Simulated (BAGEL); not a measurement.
# InNH3Cl (SMILES [NH2][InH][Cl]), step by step

Aim: the energy (HF/x2c-SVPall), then a single-point energy (NEVPT2(2,2)/x2c-SVPall) of InNH3Cl. 

The results are computed with BAGEL 1.2.2.

1 further run of the same task is left out (set aside as unsound or not needed).

### 1 Starting point

The species is InNH3Cl (6 atoms), meant as a singlet with charge 0. SMILES: `[NH2][InH][Cl]`. The In2–H6 distance was set to 3.894 Å, away from the relaxed value. At this shape a bond of the SMILES string is far longer than usual.

Bond lengths: N1–In2 1.995 Å, In2–Cl3 2.339 Å, N1–H4 1.007 Å, N1–H5 1.008 Å. Angles: N1–In2–Cl3 109.2°, In2–N1–H4 121.6°, In2–N1–H5 118.5°, H4–N1–H5 111.0°.

### 2 The energy at HF/x2c-SVPall (DKH2, density fitting with AutoAux) (run 1)

job.json reads:

```json
{ "bagel": [

{
  "title": "molecule",
  "basis": "x2c-svpall.json",
  "df_basis": "x2c-svpall-autoaux.json",
  "angstrom": "true",
  "dkh": "true",
  "geometry": [
    { "atom": "N", "xyz": [   -2.665812,   -1.274133,   -0.488370 ] },
    { "atom": "In", "xyz": [   -0.852912,   -1.313633,    0.343630 ] },
    { "atom": "Cl", "xyz": [   -0.654212,   -3.233233,    1.664930 ] },
    { "atom": "H", "xyz": [   -2.864412,   -0.700833,   -1.292470 ] },
    { "atom": "H", "xyz": [   -3.203212,   -2.126733,   -0.511070 ] },
    { "atom": "H", "xyz": [    2.057500,    1.273400,    0.315800 ] }
  ]
},
{ "title": "hf" },
{ "title": "print", "file": "orbitals.molden", "orbitals": "true" }

]}
```

The basis set x2c-SVPall is read from a file made from the Basis Set Exchange's data (not shown).

Command:

```console
$ BAGEL_NUM_THREADS=1 BAGEL job.json > job.out
```

Log:

```text
* using 1 threads per process

  ===============================================================
  ===============================================================

  *** Geometry ***

  { "atom" : "N", "xyz" : [     -5.037655,     -2.407762,     -0.922886 ] },
  { "atom" : "In", "xyz" : [     -1.611770,     -2.482407,      0.649367 ] },
  { "atom" : "Cl", "xyz" : [     -1.236282,     -6.109925,      3.146262 ] },
  { "atom" : "H", "xyz" : [     -5.412954,     -1.324382,     -2.442414 ] },
  { "atom" : "H", "xyz" : [     -6.053193,     -4.018943,     -0.965782 ] },
  { "atom" : "H", "xyz" : [      3.888112,      2.406377,      0.596776 ] },

  Number of auxiliary basis functions:      698

  Since a DF basis is specified, we compute 2- and 3-index integrals:
    o Being stored without compression. Storage requirement is 0.038 GB

  Number of basis functions:       83
  Number of electrons      :       76

    * METHOD: MOLECULE                             0.47

  *** RHF ***

  === Nuclear Repulsion ===
   338.2430190720

      * DIIS with orbital gradients will be used.

  === RHF iteration (x2c-svpall.json) ===
      0      -6392.75072413          0.01792069           0.19
      1      -6392.83675463          0.01559632           0.18
      2      -6392.94675482          0.00123277           0.18
      3      -6392.94905093          0.00045997           0.18
      4      -6392.94933131          0.00009345           0.19
      5      -6392.94935159          0.00003597           0.18
      6      -6392.94935357          0.00001437           0.18
      7      -6392.94935407          0.00000506           0.19
      8      -6392.94935414          0.00000217           0.19
      9      -6392.94935416          0.00000073           0.19
     10      -6392.94935416          0.00000029           0.18
     11      -6392.94935416          0.00000010           0.18
     12      -6392.94935416          0.00000003           0.19
     13      -6392.94935416          0.00000001           0.20
     14      -6392.94935416          0.00000000           0.19
    * SCF iteration converged.

    * Permanent dipole moment:
           (    1.197114,     0.277051,     0.893339) a.u.

    * METHOD: HF                                   3.31

    * METHOD: PRINT                                0.02

  ===============================================================
```

Run time: 4.2 s. Hardware: 1 thread of Arm Neoverse V1, shared host; peak memory 0.18 GiB.

### 3 A single-point energy at NEVPT2(2,2)/x2c-SVPall (DKH2, density fitting with AutoAux) (run 2)

job.json reads:

```json
{ "bagel" : [

{
  "title" : "molecule",
  "basis" : "x2c-svpall.json",
  "df_basis" : "x2c-svpall-autoaux.json",
  "angstrom" : true,
  "dkh" : true,
  "geometry" : [
    { "atom" : "N", "xyz" : [      -2.665812,      -1.274133,      -0.488370 ] },
    { "atom" : "In", "xyz" : [      -0.852912,      -1.313633,       0.343630 ] },
    { "atom" : "Cl", "xyz" : [      -0.654212,      -3.233233,       1.664930 ] },
    { "atom" : "H", "xyz" : [      -2.864412,      -0.700833,      -1.292470 ] },
    { "atom" : "H", "xyz" : [      -3.203212,      -2.126733,      -0.511070 ] },
    { "atom" : "H", "xyz" : [       2.057500,       1.273400,       0.315800 ] }
  ]
},

{
  "title" : "hf"
},

{
  "title" : "nevpt2",
  "nstate" : 1,
  "nact" : 2,
  "nclosed" : 37,
  "active" : [38, 42],
  "maxiter" : 200,
  "natocc" : true,
  "ncore" : 24
},

{
  "title" : "print",
  "file" : "orbitals.molden",
  "orbitals" : true
}

]}
```

The basis set x2c-SVPall is read from a file made from the Basis Set Exchange's data (not shown).

Command:

```console
$ BAGEL_NUM_THREADS=1 BAGEL job.json > job.out
```

Log:

```text
* using 1 threads per process

  ===============================================================
  ===============================================================

  *** Geometry ***

  { "atom" : "N", "xyz" : [     -5.037655,     -2.407762,     -0.922886 ] },
  { "atom" : "In", "xyz" : [     -1.611770,     -2.482407,      0.649367 ] },
  { "atom" : "Cl", "xyz" : [     -1.236282,     -6.109925,      3.146262 ] },
  { "atom" : "H", "xyz" : [     -5.412954,     -1.324382,     -2.442414 ] },
  { "atom" : "H", "xyz" : [     -6.053193,     -4.018943,     -0.965782 ] },
  { "atom" : "H", "xyz" : [      3.888112,      2.406377,      0.596776 ] },

  Number of auxiliary basis functions:      698

  Since a DF basis is specified, we compute 2- and 3-index integrals:
    o Being stored without compression. Storage requirement is 0.038 GB

  Number of basis functions:       83
  Number of electrons      :       76

    * METHOD: MOLECULE                             0.48

  *** RHF ***

  === Nuclear Repulsion ===
   338.2430190720

      * DIIS with orbital gradients will be used.

  === RHF iteration (x2c-svpall.json) ===
      0      -6392.75072413          0.01792069           0.21
      1      -6392.83675463          0.01559632           0.20
      2      -6392.94675482          0.00123277           0.17
      3      -6392.94905093          0.00045997           0.18
      4      -6392.94933131          0.00009345           0.19
      5      -6392.94935159          0.00003597           0.19
      6      -6392.94935357          0.00001437           0.19
      7      -6392.94935407          0.00000506           0.18
      8      -6392.94935414          0.00000217           0.19
      9      -6392.94935416          0.00000073           0.18
     10      -6392.94935416          0.00000029           0.19
     11      -6392.94935416          0.00000010           0.18
     12      -6392.94935416          0.00000003           0.18
     13      -6392.94935416          0.00000001           0.18
     14      -6392.94935416          0.00000000           0.18
    * SCF iteration converged.

    * Permanent dipole moment:
           (    1.197114,     0.277051,     0.893339) a.u.

    * METHOD: HF                                   3.35

    * freezing 24 orbitals
  ---------------------------
      CASSCF calculation
  ---------------------------

    ==== Active orbitals : =====
         Orbital 38
         Orbital 42
    ============================

    * nstate   :      1
    * nclosed  :     37
    * nact     :      2
    * nvirt    :     44
  === CASSCF iteration (x2c-svpall.json) ===

    * Using the second-order algorithm

      0  0     -6392.94944187     2.76e-05      0.04

      1  0     -6392.95095185     3.54e-04      0.81

      2  0     -6393.00452091     3.93e-03      0.74

      3  0     -6393.04558038     2.77e-03      0.88

      4  0     -6393.05119316     8.32e-04      0.89

      5  0     -6393.05165733     2.29e-04      0.94

      6  0     -6393.05169066     6.07e-05      0.95

      7  0     -6393.05169297     1.60e-05      0.91

      8  0     -6393.05169313     4.18e-06      0.90

      9  0     -6393.05169314     1.10e-06      0.90

     10  0     -6393.05169314     2.87e-07      0.89

     11  0     -6393.05169314     7.53e-08      0.83

     12  0     -6393.05169314     1.97e-08      0.75

     13  0     -6393.05169314     5.17e-09      0.70

    * Second-order optimization converged. *

     guess   0:   closed 1.                   open ..

  === FCI iteration ===

      0  0     -6392.93241088     8.06e-02      0.00
      1  0     -6393.05020115     1.09e-02      0.00
      2  0 *   -6393.05169314     6.03e-16      0.00

     * ci vector, state   0, <S^2> = 0.0000
       2.     0.8021356118
       .2    -0.5971419097

  === DF-NEVPT2 calculation ===

    * 3-index integral transformation done
    * assembly done

      NEVPT2 correlation energy:   -0.3894275927      0.12

          (+0)     -0.3405681341
          (+0)'    -0.0158816440
          (+1)     -0.0110306219
          (+1)'    -0.0032078930
          (+2)     -0.0000441391
          (-1)     -0.0163094941
          (-1)'    -0.0022005133
          (-2)     -0.0001851532

      NEVPT2 total energy:       -6393.4411207324

    * METHOD: NEVPT2                              12.07

    * METHOD: PRINT                                0.02

  ===============================================================
```

Run time: 16 s. Hardware: 1 thread of Arm Neoverse V1, shared host; peak memory 0.2 GiB.

### 4 What came out

| quantity | value |
| --- | --- |
| run 1, HF/x2c-SVPall: total energy | -6392.94935 Eh |
| run 1, HF/x2c-SVPall: dipole moment | 3.86 D |
| run 1, HF/x2c-SVPall: HOMO energy | -7.68 eV |
| run 1, HF/x2c-SVPall: LUMO energy | -2.18 eV |
| run 1, HF/x2c-SVPall: HOMO–LUMO gap | 5.50 eV |
| run 2, NEVPT2(2,2)/x2c-SVPall: total energy | -6393.44112 Eh |
